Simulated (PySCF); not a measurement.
# C7H8Se: NMR shieldings, part 2 of 2

PySCF 2.14.0. Atoms count from 0. Earlier steps stand in the parts before.

## Step 6: NMR shieldings: BHandHLYP/pcJ-1 Se:dyall-v2z (BHandHLYP), spin–orbit

Job settings and geometry (Å):

```
{"job": {"kind": "hnmr", "xc": "BHandHLYP", "basis": {"default": "pcJ-1", "Se": "dyall-v2z"}, "rel": "so"}, "charge": 0, "multiplicity": 1}
C      3.008306     0.282112    -0.264304
Se     1.904300    -1.265182    -0.621316
C      0.184857    -0.566260    -0.199512
C     -0.914594    -1.400181    -0.449552
C     -2.204257    -0.968049    -0.159453
C     -2.419483     0.301179     0.379887
C     -1.328734     1.130626     0.626455
C     -0.030988     0.704873     0.341890
H      2.705879     1.132726    -0.889488
H      4.032866    -0.012615    -0.529906
H      2.980878     0.555845     0.799062
H     -0.758647    -2.394217    -0.877883
H     -3.050522    -1.629675    -0.360579
H     -3.432984     0.640123     0.604919
H     -1.482670     2.127057     1.048541
H      0.805176     1.374122     0.548973
```

Method: BHandHLYP/pcJ-1 Se:dyall-v2z GIAO NMR shielding, X2C with spin-orbit coupling, screened-nuclear two-electron part, Gaussian nuclei, gas phase.

The program printed:

```text
spin-free SCF
coarse grid: 63368 points
cycle   1  E = -2701.3415734537  dE =  1.310e+00  |g| = 3.250e-01  |ddm| = 3.792e+00
cycle   2  E = -2701.3656148278  dE = -2.404e-02  |g| = 1.774e-01  |ddm| = 5.352e-01
cycle   3  E = -2701.3715902333  dE = -5.975e-03  |g| = 8.702e-02  |ddm| = 2.043e-01
cycle   4  E = -2701.3733430098  dE = -1.753e-03  |g| = 3.196e-02  |ddm| = 1.073e-01
cycle   5  E = -2701.3736171830  dE = -2.742e-04  |g| = 5.376e-03  |ddm| = 3.356e-02
cycle   6  E = -2701.3736244304  dE = -7.247e-06  |g| = 1.346e-03  |ddm| = 6.779e-03
final grid: 134512 points
cycle   7  E = -2701.3736883383  dE = -1.502e-07  |g| = 1.456e-03  |ddm| = 2.907e-03
cycle   8  E = -2701.3736881375  dE =  2.008e-07  |g| = 1.795e-03  |ddm| = 2.616e-03
cycle   9  E = -2701.3736888026  dE = -6.651e-07  |g| = 1.640e-04  |ddm| = 1.404e-03
cycle  10  E = -2701.3736888101  dE = -7.518e-09  |g| = 5.215e-05  |ddm| = 2.170e-04
converged SCF energy = -2701.3736888101
two-component SCF
cycle   1  E = -2701.3184003814  dE = -2.701e+03  |FDS-SDF| = 1.944e+01
cycle   2  E = -2701.4376135710  dE = -1.192e-01  |FDS-SDF| = 1.708e-01
cycle   3  E = -2701.4379186411  dE = -3.051e-04  |FDS-SDF| = 9.767e-03
cycle   4  E = -2701.4379479341  dE = -2.929e-05  |FDS-SDF| = 2.798e-03
cycle   5  E = -2701.4379570813  dE = -9.147e-06  |FDS-SDF| = 1.634e-03
cycle   6  E = -2701.4379591607  dE = -2.079e-06  |FDS-SDF| = 7.339e-04
cycle   7  E = -2701.4379599585  dE = -7.978e-07  |FDS-SDF| = 1.248e-04
cycle   8  E = -2701.4379599825  dE = -2.408e-08  |FDS-SDF| = 5.663e-05
converged, E = -2701.4379599825

Field gradients (au) and densities at the nuclei (bohr^-3)
atom        Vxx        Vyy        Vzz        centre      nuclear mean
  0 C     -0.1088    -0.1276     0.2363        125.696        125.694
  1 Se     1.4292     5.2693    -6.6985      36583.332      36535.105
  2 C      0.0536     0.2356    -0.2892        125.840        125.838
  3 C     -0.0989    -0.1613     0.2602        125.798        125.796
  4 C     -0.1293    -0.2016     0.3309        125.818        125.816
  5 C     -0.1117    -0.1789     0.2906        125.800        125.798
  6 C     -0.1260    -0.2032     0.3292        125.819        125.816
  7 C     -0.1043    -0.1514     0.2557        125.791        125.788
  8 H     -0.1389    -0.1432     0.2821          0.477          0.477
  9 H     -0.1346    -0.1485     0.2831          0.475          0.475
 10 H     -0.1390    -0.1430     0.2820          0.477          0.477
 11 H     -0.1291    -0.1618     0.2909          0.480          0.480
 12 H     -0.1354    -0.1584     0.2938          0.481          0.481
 13 H     -0.1353    -0.1608     0.2960          0.481          0.481
 14 H     -0.1351    -0.1585     0.2937          0.481          0.481
 15 H     -0.1328    -0.1637     0.2965          0.483          0.483
without picture change
  1 Se                          -6.9138                     58313.685

Core orbital energies (eV)
atom   shell        mean    spread
  1 Se 1s       -12614.751   0.000
  1 Se 2s        -1650.373   0.000
  1 Se 3s         -231.214   0.000
  1 Se 4s          -22.572   0.000
  1 Se 2p1/2     -1477.550   0.000
  1 Se 2p3/2     -1435.600   0.051
  1 Se 3p1/2      -171.276   0.000
  1 Se 3p3/2      -165.182   0.205
  1 Se 3d3/2       -61.772   0.272
  1 Se 3d5/2       -60.839   0.351

Shielding tensors (ppm)
atom      isotropic    diamagn.    paramagn.     s11        s22        s33       span
  0 C       181.77      249.27      -67.50     164.27     184.17     196.86      32.59
  1 Se     1875.33     2875.74    -1000.41    1398.77    1809.89    2417.32    1018.55
  2 C        41.38      253.01     -211.63     -62.20      21.79     164.55     226.74
  3 C        49.54      251.50     -201.96     -65.09      48.74     164.97     230.05
  4 C        48.22      253.36     -205.14     -68.98      38.31     175.33     244.31
  5 C        53.67      253.49     -199.81     -59.13      42.83     177.31     236.44
  6 C        47.32      252.70     -205.38     -71.58      38.59     174.96     246.55
  7 C        53.50      251.80     -198.30     -62.57      46.98     176.09     238.66
  8 H        29.30       30.07       -0.76      24.21      26.33      37.36      13.15
  9 H        29.48       28.60        0.88      23.39      26.30      38.75      15.36
 10 H        29.19       30.10       -0.91      24.02      26.19      37.36      13.34
 11 H        24.08       30.69       -6.60      19.00      23.12      30.13      11.12
 12 H        24.19       29.07       -4.88      20.46      25.31      26.80       6.34
 13 H        24.30       29.14       -4.84      20.84      25.71      26.35       5.51
 14 H        24.11       30.23       -6.12      20.29      24.82      27.22       6.93
 15 H        24.51       33.18       -8.67      18.93      23.11      31.50      12.56
```

Wall time 8 min (1 thread of Arm Neoverse V2, shared host); peak memory 2.2 GiB.

From this job:

```
                       quantity       value
energy from spin-orbit coupling  -0.0643 Eh
```

## Step 7: Shieldings side by side

```csv
run,Se1,C2,C4,C6,C5,C7,C3,time
"step 3, PBE/pcJ-1 Se:dyall-v2z (PBE), spin–orbit",1741.4,37.5,47.9,46.5,53.3,53.2,49.2,3 min
"step 4, KT2/pcJ-1 Se:dyall-v2z (KT2), spin–orbit",1814.7,53.9,62.7,61.4,67.9,67.6,63.3,2.3 min
"step 5, B3LYP/pcJ-1 Se:dyall-v2z (B3LYP), spin–orbit",1761.7,35.2,45.1,44.0,50.5,50.3,46.4,7 min
"step 6, BHandHLYP/pcJ-1 Se:dyall-v2z (BHandHLYP), spin–orbit",1875.3,41.4,48.2,47.3,53.7,53.5,49.5,8 min
```

## Step 8: Results

The summary covers parts 1 to 2.

| quantity | value |
| --- | --- |
| point group | C1 |
| rotational constants (main isotopes) | 3.70, 0.86, 0.70 GHz |
| energy from spin-orbit coupling (step 3, PBE/pcJ-1 Se:dyall-v2z (PBE), spin–orbit) | -0.0645 Eh |
| shieldings (step 3, PBE/pcJ-1 Se:dyall-v2z (PBE), spin–orbit) | C0 175.2, Se1 1741.4, C2 37.5, C3 49.2, C4 47.9, C5 53.3, C6 46.5, C7 53.2 ppm |
| surface potential, least and greatest | -0.81 V and 0.97 V |
| energy from spin-orbit coupling (step 4, KT2/pcJ-1 Se:dyall-v2z (KT2), spin–orbit) | -0.0646 Eh |
| shieldings (step 4, KT2/pcJ-1 Se:dyall-v2z (KT2), spin–orbit) | C0 182.2, Se1 1814.7, C2 53.9, C3 63.3, C4 62.7, C5 67.9, C6 61.4, C7 67.6 ppm |
| energy from spin-orbit coupling (step 5, B3LYP/pcJ-1 Se:dyall-v2z (B3LYP), spin–orbit) | -0.0645 Eh |
| shieldings (step 5, B3LYP/pcJ-1 Se:dyall-v2z (B3LYP), spin–orbit) | C0 175.4, Se1 1761.7, C2 35.2, C3 46.4, C4 45.1, C5 50.5, C6 44.0, C7 50.3 ppm |
| energy from spin-orbit coupling (step 6, BHandHLYP/pcJ-1 Se:dyall-v2z (BHandHLYP), spin–orbit) | -0.0643 Eh |
| shieldings (step 6, BHandHLYP/pcJ-1 Se:dyall-v2z (BHandHLYP), spin–orbit) | C0 181.8, Se1 1875.3, C2 41.4, C3 49.5, C4 48.2, C5 53.7, C6 47.3, C7 53.5 ppm |

Relaxing lowered the energy by 0.179 eV in 5 steps; the close pair that moved most is C2–C3, from 1.346 to 1.402 Å. No frequency check was run at this level, so the end point may be a saddle. In step 3, Se1 has the widest tensor, 928 ppm. By nearest atom (PBE/dyall-v2z+pcJ-1), the HOMO sits on Se1 62 %; C5 9 % and the LUMO on C3, C6 about 22 % each; C4, C7 about 15 % each. Se1 moves most between the runs, by 134 ppm; the labels say what changes from run to run.
